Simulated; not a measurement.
**MoWO4: random occupations of a lattice**

The task, for MoWO4: place the elements on a lattice in several ways and compare the relaxed cells.

Program: an electronic-structure code. Level of theory: DFT PBE, scalar-relativistic, plane waves, PAW. These are calculated values, not measurements.

### Step 1. The starting structure

The cell holds 18 atoms (Mo3O12W3): a = 5.699 Å, b = 5.699 Å, c = 7.437 Å, α = 71.87°, β = 71.87°, γ = 72.72°.

The sites of an ideal rutile lattice, at a guessed lattice constant, take 3 Mo, 3 W; 12 O (sublattices apart by semicolons), with a shake of 0.02 Å. Warren-Cowley parameters of the first shell (negative: unlike neighbours preferred): Mo-W +1.00. In a cell this small the draw can fall short of the order aimed at.

The coordinates stand in the first input below.

### Step 2. Relaxation without symmetry, coarse mesh

Cell and atoms move without symmetry, on a coarse mesh with loose thresholds.

The input, input.yaml:

```yaml
crystal:
  lattice:
    - [0.0, -4.77811268, 3.10577324]
    - [-4.77811268, 0.0, 3.10577324]
    - [-4.77811268, -4.77811268, -3.10577324]
  atoms:
    - { symbol: O, position: [0.233485314, 0.2261288529, 0.4553959959] }
    - { symbol: O, position: [0.5580388292, 0.5700863332, 0.1288095553] }
    - { symbol: O, position: [0.8949389112, 0.898232248, 0.7936098316] }
    - { symbol: O, position: [0.1039469953, 0.1016650775, 0.2043905076] }
    - { symbol: O, position: [0.432582616, 0.4364384441, 0.8704003062] }
    - { symbol: O, position: [0.7657546829, 0.765019055, 0.5354697759] }
    - { symbol: O, position: [0.633795126, 0.023632388, 0.1680624484] }
    - { symbol: O, position: [0.9703899875, 0.3642942964, 0.8321604909] }
    - { symbol: O, position: [0.3079776307, 0.692428463, 0.5019614804] }
    - { symbol: O, position: [0.0322214516, 0.6431321187, 0.1628164895] }
    - { symbol: O, position: [0.3632516293, 0.9708135458, 0.8336077179] }
    - { symbol: O, position: [0.6982854822, 0.3049500772, 0.4943912531] }
    - { symbol: Mo, position: [0.336575451, 0.3277104724, 0.16635022] }
    - { symbol: Mo, position: [0.6654636204, 0.6699060166, 0.8380558133] }
    - { symbol: Mo, position: [0.9931550661, 0.0006131531, 0.504066184] }
    - { symbol: W, position: [0.3310643059, 0.3347339176, 0.6671236154] }
    - { symbol: W, position: [0.6682497916, 0.6621983516, 0.3333817254] }
    - { symbol: W, position: [0.9996349049, 0.9980616871, 0.0002193929] }
  symmetry: { detect: false }
basis:
  ecutwfc: 420
kpoints:
  mp_grid: { grid: [3, 3, 2], shift: [0.0, 0.0, 0.5] }
hamiltonian:
  xc: pbe
scf:
  occupations: { method: gaussian, width: 0.1 }
  lower_state_search: "off"
output:
  forces: true
  stress: true
  eigenvalues: true
relax:
  adjacent_minimum: "off"
  f_tol: 0.04
  max_steps: 50
  cell: { stress_tol: 0.3 }
```

Command:

```bash
dft run input.yaml --threads 4 --pin off --max-ram 9216MiB --backend cpu --events-out ev --progress --plain --runs-dir out
```

Log (excerpt; [...] marks lines left out):

```text
Warning: RAYON_NUM_THREADS=4 ignored (pool sized by the plan → 4); use --threads N
[...]
Pseudopotentials: kind: paw
Pseudopotential: O, paw, valence charge 6, recommended cutoff 420 eV (normal), O.paw
Pseudopotential: Mo, paw, valence charge 14, recommended cutoff 420 eV (normal), Mo.paw
Pseudopotential: W, paw, valence charge 14, recommended cutoff 420 eV (normal), W.paw
Functional definition: PBE
[...]
Crystal: 18 atoms, lattice volume = 212.718 Å³
Basis set: ecut = 420 eV, 4169 PW (Γ), exchange–correlation on 80×80×100 points (8 copies of the dense FFT grid, shifted against one another)
Bands: 96, of which v1, the nominal top of the filled ones, is band 78 counted from 1 (77 counted from 0)
Symmetry: 1 space group operations
[...]
relax step   1: F+E_penalty+E_count = -52832.16766687 eV  Δ(F+E_penalty+E_count) = +0.000e0 eV  max|allowed force component| = 2.061e0 eV/Å  Δτ_max = 0.0000 Å  P = -6.686 GPa  Ω = 212.718 Å³  (8 SCF iters, dr2 threshold 1.00e-7 eV, accepted)
[...]
relax step   5: F+E_penalty+E_count = -52835.89067497 eV  Δ(F+E_penalty+E_count) = -2.713e-2 eV  max|allowed force component| = 3.037e-2 eV/Å  Δτ_max = 0.0227 Å  P = +0.060 GPa  Ω = 201.542 Å³  energy of the carried Pulay correction = +4.898e-2 eV  (6 SCF iters, dr2 threshold 1.80e-6 eV, accepted)
[...]
relax step   6: F+E_penalty+E_count = -52835.91815117 eV  Δ(F+E_penalty+E_count) = -2.748e-2 eV  max|allowed force component| = 3.102e-2 eV/Å  Δτ_max = 0.0000 Å  P = +0.191 GPa  Ω = 201.542 Å³  stress off target by 5.83e-1 GPa  SCF on the basis re-selected at this cell (its energy is not [...]
```

### Step 3. The log goes on: elements placed on the rutile lattice with like neighbours

The log, continued:

```text
basis re-selected at this cell: Δ(F+E_penalty+E_count) = -2.748e-2 eV, ΔP = +0.131 GPa vs the last step (what re-selecting the basis moved, of the pressure what is left beyond the Pulay correction that the steps carried, after the strain that the cell walked since its last selection, with what the two solves' SCF thresholds leave and, on support functions, any second-order correction that the steps lacked; it is no measure of the basis error at this ecutwfc). The dense FFT grid was sized anew with the basis: this SCF ran on 40×40×54 points, the steps before it on 40×40×50, so part of this shift can come from that change (see relax.cell in the input reference). This SCF's stress stands 5.83e-1 GPa from its target on what of the cell is left free (relax.cell.stress_tol is 3.00e-1 GPa) and its largest allowed force component is 3.10e-2 eV/Å (relax.f_tol is 4.00e-2 eV/Å): not within both, so this SCF does not close the relaxation
Crystal: 18 atoms, lattice volume = 201.589 Å³
Basis set: ecut = 420 eV, 3947 PW (Γ), exchange–correlation on 80×80×108 points (8 copies of the dense FFT grid, shifted against one another)
iter 1 solved again at ethr=4.30e-7 eV; its pass at ethr=3.10e-3 eV (dr2=6.72e-4 eV) is discarded
SCF iter   1: F=—  HF=-52835.919369 eV  |F-HF|=—  |Δ(HF+E_count)|=         —  Δρ=6.40e-4  dr2=7.90e-4  ethr=4.30e-7  ⟨swp⟩=3.0  Hψ=3908  notcnv=0
preconditioner: auto → LDOS  [insulator: Δε(μ)=0.134 eV  Ē_g=10.581 eV  σ=0.100 eV  W_gap=0.64  n_scr=56 (ndim 8)  ℏωp=27.2 eV  f_vac=0.054  D(μ)=3.71/eV (n_scr^D=22)  ε∞_Penn≈7.6  β→1.0]
SCF iter   2: F=—  HF=-52835.919314 eV  |F-HF|=—  |Δ(HF+E_count)|=   5.55e-5  Δρ=3.54e-4  dr2=4.21e-4  ethr=4.30e-7  ⟨swp⟩=2.0  Hψ=1512  notcnv=0
SCF iter   3: F=—  HF=-52835.919258 eV  |F-HF|=—  |Δ(HF+E_count)|=   5.64e-5  Δρ=1.12e-4  dr2=6.15e-5  ethr=2.70e-7  ⟨swp⟩=2.0  Hψ=1196  notcnv=0
SCF iter   4: F=-52835.919253 eV  HF=-52835.919253 eV  |F-HF|=5.97e-7  |Δ(HF+E_count)|=   4.47e-6  Δρ=2.20e-5  dr2=8.46e-7  ethr=5.44e-10  ⟨swp⟩=7.2  Hψ=4002  notcnv=0
SCF 7 converged in 4 iterations: F = -52835.919253 eV  dr2 = 8.46e-7
relax step   7: F+E_penalty+E_count = -52835.91925259 eV  Δ(F+E_penalty+E_count) = -1.101e-3 eV  max|allowed force component| = 5.507e-3 eV/Å  Δτ_max = 0.0032 Å  P = +0.019 GPa  Ω = 201.589 Å³  energy of the carried Pulay correction = -1.490e-4 eV  (4 SCF iters, dr2 threshold 8.49e-7 eV, accepted)
iter 1 solved again at ethr=1.61e-8 eV; its pass at ethr=3.10e-3 eV (dr2=2.51e-5 eV) is discarded
SCF iter   1: F=—  HF=-52835.919133 eV  |F-HF|=—  |Δ(HF+E_count)|=         —  Δρ=6.71e-5  dr2=1.02e-6  ethr=1.61e-8  ⟨swp⟩=4.0  Hψ=6305  notcnv=0
preconditioner: auto → LDOS  [insulator: Δε(μ)=0.134 eV  Ē_g=10.581 eV  σ=0.100 eV  W_gap=0.65  n_scr=56 (ndim 8)  ℏωp=27.2 eV  f_vac=0.054  D(μ)=3.70/eV (n_scr^D=22)  ε∞_Penn≈7.6  β→1.0]
SCF iter   2: F=—  HF=-52835.919355 eV  |F-HF|=—  |Δ(HF+E_count)|=   2.22e-4  Δρ=1.96e-5  dr2=7.48e-7  ethr=6.52e-10  ⟨swp⟩=2.0  Hψ=1541  notcnv=0
SCF iter   3: F=—  HF=-52835.919354 eV  |F-HF|=—  |Δ(HF+E_count)|=   6.95e-7  Δρ=8.06e-6  dr2=7.81e-8  ethr=4.80e-10  ⟨swp⟩=2.0  Hψ=1323  notcnv=0
SCF iter   4: F=-52835.919354 eV  HF=-52835.919354 eV  |F-HF|=5.32e-8  |Δ(HF+E_count)|=   4.71e-7  Δρ=1.98e-6  dr2=4.62e-9  ethr=4.15e-12  ⟨swp⟩=5.2  Hψ=3656  notcnv=0
SCF 8 converged in 4 iterations: F = -52835.919354 eV  dr2 = 4.62e-9
relax step   8: F+E_penalty+E_count = -52835.91935435 eV  Δ(F+E_penalty+E_count) = -1.018e-4 eV  max|allowed force component| = 5.634e-3 eV/Å  Δτ_max = 0.0000 Å  P = +0.021 GPa  Ω = 201.589 Å³  stress off target by 6.50e-2 GPa  SCF on the basis re-selected at this cell (its energy is not comparable with the rows above)  (4 SCF iters)
basis re-selected at this cell: Δ(F+E_penalty+E_count) = -1.018e-4 eV, ΔP = +0.001 GPa vs the last step (what re-selecting the basis moved, of the pressure what is left beyond the Pulay correction that the steps carried, after the strain that the cell walked since its last selection, with what the two solves' SCF thresholds leave and, on support functions, any second-order correction that the steps lacked; it is no measure of the basis error at this ecutwfc). This SCF's stress stands 6.50e-2 GPa from its target on what of the cell is left free (relax.cell.stress_tol is 3.00e-1 GPa) and its largest allowed force component is 5.63e-3 eV/Å (relax.f_tol is 4.00e-2 eV/Å): within both
SCF converged after 4 iterations
Free energy (F): -52835.919354 eV
Harris-Foulkes:  -52835.919354 eV  (|F-HF|=5.32e-8)
Internal energy: -52835.900835 eV  (E = F + TS)
E sigma→0 (E₀):  -52835.910095 eV
Entropy (-TS):   -0.018519 eV (-1.029 meV/atom)
Fermi energy:    13.420838 eV
--- Per-component energies (eV) ---
  E_band       = -981.267737
  E_kinetic    = 4768.228577
  E_local      = -10013.369816  (includes V_loc(G=0)·N_el)
  E_nonlocal   = 999.873730
  E_hartree    = 3508.484523
  E_xc         = -2227.976021
  E_vxc        = -2521.873976  (∫ρ·V_xc dr)
  E_paw        = -37185.609239  (= ΣΔE_a)
  E_vpaw       = -1231.126429  (= ΣTr[D̂ρ^β])
  E_aug_tail   = 0.029512  (compensation charges beyond the density's cutoff)
  E_ewald      = -12685.562100
  E_smearing   = -0.018519  (= −TS)
  E_closure    = -0.000000  (closes the sum)
  Σ components = -52835.919354   (vs F -52835.919354, Δ=0.00e0)
--- Forces (eV/Å), atoms counted from 1 ---
  atom   1  O      0.00467356     0.00054057    -0.00003552
  atom   2  O      0.00086298     0.00543393     0.00489899
  atom   3  O      0.00377463     0.00381556     0.00362811
  atom   4  O     -0.00461607    -0.00043418    -0.00408180
  atom   5  O     -0.00005824    -0.00347706    -0.00145783
  atom   6  O     -0.00401511    -0.00541646    -0.00563408
  atom   7  O      0.00248613     0.00029836    -0.00262327
  atom   8  O     -0.00176273     0.00088841    -0.00552278
  atom   9  O      0.00175676     0.00414428    -0.00470583
  atom  10  O     -0.00169247     0.00124715     0.00445202
  atom  11  O     -0.00199284    -0.00166622     0.00368993
  atom  12  O      0.00148375     0.00228019     0.00213898
  atom  13  Mo     0.00026836    -0.00132517    -0.00136030
  atom  14  Mo     0.00036153     0.00022832     0.00139277
  atom  15  Mo    -0.00357704    -0.00213917    -0.00044651
  atom  16  W      0.00120997    -0.00203041     0.00149736
  atom  17  W      0.00041622    -0.00298311     0.00268884
  atom  18  W      0.00042463     0.00059811     0.00147762
  max |Σ_I F_I| component: 4.00e-6 eV/Å
--- Stress (GPa, compression-positive) ---
        0.020080       0.026015       0.005420
        0.026015       0.049667      -0.007097
        0.005421      -0.007097      -0.007637
  P = ⅓ Tr σ = 0.0207 GPa (0.207 kbar)
--- Band table (eV; the first three rows and the last of 9) ---
  k-point 0: bands = ["-61.9811", "-61.9528", "-61.9244", "-48.7527", "-48.7015", "-48.6498", "-26.7237", "-26.4242", "-26.3803", "-26.3363", "-26.2972", "-26.2130", "-26.1322", "-26.0494", "-25.8441", "-23.2832", "-22.9587", "-22.9129", "-22.8891", "-22.8667", "-22.8422", "-22.8004", "-22.7094", "-22.3743", "-7.1676", "-6.4775", "-6.2995", "-6.1477", "-6.0696", "-6.0639", "-5.8775", "-5.7527", "-5.6210", "-5.6159", "-5.5252", "-5.4989", "4.6529", "5.1709", "5.4830", "5.6356", "5.7204", "5.7615", "5.9274", "6.1328", "6.2114", "6.2986", "6.5655", "6.8592", "7.1349", "7.1735", "7.2493", "7.3388", "7.3881", "7.4344", "7.8596", "7.9261", "8.6136", "8.6449", "8.6835", "8.8018", "8.9731", "9.0558", "9.2298", "9.3530", "9.5968", "9.6290", "9.8126", "10.0198", "10.0404", "10.1034", "10.3420", "10.8241", "11.3381", "11.6056", "13.0597", "13.1385", "13.2016", "13.2705", "13.3386", "13.6075", "13.8897", "14.1979", "14.4101", "14.6257", "14.6733", "14.7033", "15.6890", "15.9559", "16.5505", "16.5921", "16.6551", "16.8010", "17.7173", "17.8688", "18.0902", "18.3218"]
  k-point 1: bands = ["-61.9850", "-61.9416", "-61.9317", "-48.7597", "-48.6812", "-48.6632", "-26.6164", "-26.4687", "-26.4302", "-26.3632", "-26.3475", "-26.2236", "-26.0996", "-26.0706", "-25.7796", "-23.1712", "-23.0192", "-22.9671", "-22.9022", "-22.8949", "-22.8780", "-22.7645", "-22.7330", "-22.3079", "-6.9792", "-6.3694", "-6.3015", "-6.2633", "-6.2588", "-6.0946", "-5.9038", "-5.7310", "-5.6841", "-5.6453", "-5.5914", "-5.3291", "5.1465", "5.3097", "5.3872", "5.4849", "5.5185", "5.9084", "5.9180", "6.0613", "6.1890", "6.1929", "6.5102", "6.9737", "7.2013", "7.2700", "7.4268", "7.5730", "7.7027", "7.8182", "7.9854", "8.0469", "8.3211", "8.4181", "8.4384", "8.5602", "8.5946", "8.6582", "9.0218", "9.0317", "9.5374", "9.6193", "9.7141", "9.8440", "10.0517", "10.0875", "10.1796", "10.5511", "11.4867", "11.7664", "12.5752", "13.0990", "13.2422", "13.3170", "14.0008", "14.1279", "14.6249", "14.7399", "14.7894", "14.8766", "15.1104", "15.1212", "15.3361", "15.4426", "15.8285", "16.0979", "16.7853", "17.1667", "17.1832", "17.3070", "17.6736", "17.9209"]
  k-point 2: bands = ["-61.9738", "-61.9640", "-61.9205", "-48.7396", "-48.7218", "-48.6427", "-26.7807", "-26.4129", "-26.3979", "-26.3301", "-26.1921", "-26.1638", "-26.1217", "-26.0378", "-25.9637", "-23.3416", "-22.9487", "-22.9319", "-22.8681", "-22.8594", "-22.8354", "-22.6965", "-22.6604", "-22.4973", "-6.7111", "-6.5982", "-6.4313", "-6.2551", "-6.2063", "-6.0791", "-5.9454", "-5.8987", "-5.8020", "-5.5487", "-5.3781", "-5.2837", "5.3601", "5.4721", "5.4877", "5.4999", "5.5678", "5.6140", "5.6583", "5.8788", "6.2994", "6.5428", "6.5670", "6.7366", "6.8926", "7.1969", "7.2594", "7.2929", "7.5768", "7.8397", "8.3489", "8.4171", "8.5507", "8.5710", "8.5879", "8.6955", "8.8586", "8.9349", "8.9427", "9.0785", "9.1554", "9.1748", "9.6447", "9.8231", "9.8828", "9.9891", "10.1034", "10.5684", "12.2925", "12.4222", "12.4402", "12.5175", "12.6218", "12.9980", "13.2303", "14.1120", "14.2345", "14.5113", "14.5630", "14.6708", "14.9360", "15.2031", "15.5460", "16.1178", "16.5375", "17.0131", "17.1157", "17.1456", "17.2286", "17.5623", "17.6240", "17.9068"]
  k-point 8: bands = ["-61.9811", "-61.9528", "-61.9244", "-48.7527", "-48.7015", "-48.6498", "-26.7240", "-26.4249", "-26.3803", "-26.3358", "-26.2973", "-26.2130", "-26.1318", "-26.0491", "-25.8441", "-23.2833", "-22.9609", "-22.9135", "-22.8896", "-22.8656", "-22.8421", "-22.8005", "-22.7090", "-22.3743", "-6.7483", "-6.4837", "-6.4020", "-6.3858", "-6.1846", "-6.0672", "-5.8900", "-5.8573", "-5.6212", "-5.5680", "-5.5359", "-5.4215", "5.1085", "5.3119", "5.4771", "5.5151", "5.6311", "5.6446", "5.7519", "6.1931", "6.6306", "6.7780", "6.8701", "6.8850", "7.0103", "7.1075", "7.5027", "7.5170", "7.5602", "7.6876", "7.9737", "8.0276", "8.3259", "8.3424", "8.3442", "8.4749", "8.7836", "8.8369", "9.0546", "9.1312", "9.1909", "9.4275", "9.6044", "9.6710", "9.7245", "9.8769", "9.9226", "10.2005", "11.5293", "12.0124", "12.8879", "13.0491", "13.2381", "13.2667", "14.0310", "14.1781", "14.4533", "14.5926", "14.6948", "14.9509", "15.0277", "15.1336", "15.5186", "15.7793", "15.9658", "16.4880", "16.5612", "17.3294", "17.3303", "17.4423", "17.7337", "17.8586"]
--- Relaxed structure (6 steps of the walk, 6 accepted, 2 SCFs on fresh bases) ---
  F+E_penalty+E_count = -52835.91935435 eV   max|allowed force component| = 5.634e-3 eV/Å   (the final SCF, on the basis selected at the relaxed cell)
  cell:  # Å, volume = 201.5888 Å³
    - [0.009978046229488564, -4.963978463811096, 2.7275169559512924]
    - [-4.964796838628921, 0.009812947700545027, 2.727262958214293]
    - [-4.954125766615643, -4.952977194739932, -2.7259427669630862]
  atoms:
    - { symbol: O, position: [0.23980306630242954, 0.24004657643572547, 0.47983457637228916] }
    - { symbol: O, position: [0.5732094710699364, 0.5731785138190654, 0.14656279922307652] }
    - { symbol: O, position: [0.9064717502383608, 0.9065711427810486, 0.8132318125321004] }
    - { symbol: O, position: [0.09236141498761763, 0.09224608704063854, 0.18567901824240002] }
    - { symbol: O, position: [0.42553860821634426, 0.4256766433553603, 0.852379123706089] }
    - { symbol: O, position: [0.7589673549701023, 0.7590415091792124, 0.5189760042557139] }
    - { symbol: O, position: [0.6176078583876053, 0.047993177749596855, 0.16610869236810655] }
    - { symbol: O, position: [0.9509534820599873, 0.38130149693875537, 0.8327213781978187] }
    - { symbol: O, position: [0.2843256279036507, 0.7146976497485604, 0.49945802992385985] }
    - { symbol: O, position: [0.047818405728386776, 0.6175466570406698, 0.16616771365333158] }
    - { symbol: O, position: [0.3811265751524143, 0.9508951479031339, 0.8327915678254783] }
    - { symbol: O, position: [0.7145110943902616, 0.28427668616989443, 0.4995304163004548] }
    - { symbol: Mo, position: [0.33270065168189944, 0.332777701881804, 0.1661265076334436] }
    - { symbol: Mo, position: [0.6660160998730258, 0.6660875309646012, 0.8328070586775671] }
    - { symbol: Mo, position: [0.9993681229996388, -0.0005574322784315522, 0.49945480329562775] }
    - { symbol: W, position: [0.3326658599825333, 0.33277560967620956, 0.6661443689522057] }
    - { symbol: W, position: [0.6660115586077717, 0.6660930290268923, 0.3328178810621299] }
    - { symbol: W, position: [0.9993547932480351, 0.9993967707672632, -0.0005189485216926526] }
```

Wall time 14 s (4 threads of AMD EPYC 9R45 (Zen 5), shared host); peak memory 0.83 GiB.

Step by step:

```tsv
step	energy from step 1 (eV/cell)	largest force component (eV/Å)	pressure (GPa)	volume (Å³)
1	0.0000	2.0607	-6.69	212.72
2	-2.1163	1.3098	-2.12	206.75
3	-3.5491	0.2328	-1.87	203.85
4	-3.6959	0.2220	0.24	201.27
5	-3.7230	0.0304	0.06	201.54
6	-3.7505	0.0310	0.19	201.54
7	-3.7516	0.0055	0.02	201.59
8	-3.7517	0.0056	0.02	201.59
```

Step 1 is the start. Steps 6, 8 repeat the geometry before on a plane-wave basis chosen anew for that cell, so the energy can jump there without any move; the table keeps such jumps.

| input's cell | before | after | change |
| --- | --- | --- | --- |
| a (Å) | 5.699 | 5.664 | -0.6 % |
| b (Å) | 5.699 | 5.665 | -0.6 % |
| c (Å) | 7.437 | 7.517 | +1.1 % |
| α (°) | 71.87 | 66.30 | -5.57° |
| β (°) | 71.87 | 66.32 | -5.56° |
| γ (°) | 72.72 | 76.77 | +4.05° |
| volume (Å³/atom) | 11.82 | 11.20 | -5.2 % |

Largest move: O1, 0.24 Å, apart from the change of the cell.

(Part 1 of 4 ends here.)
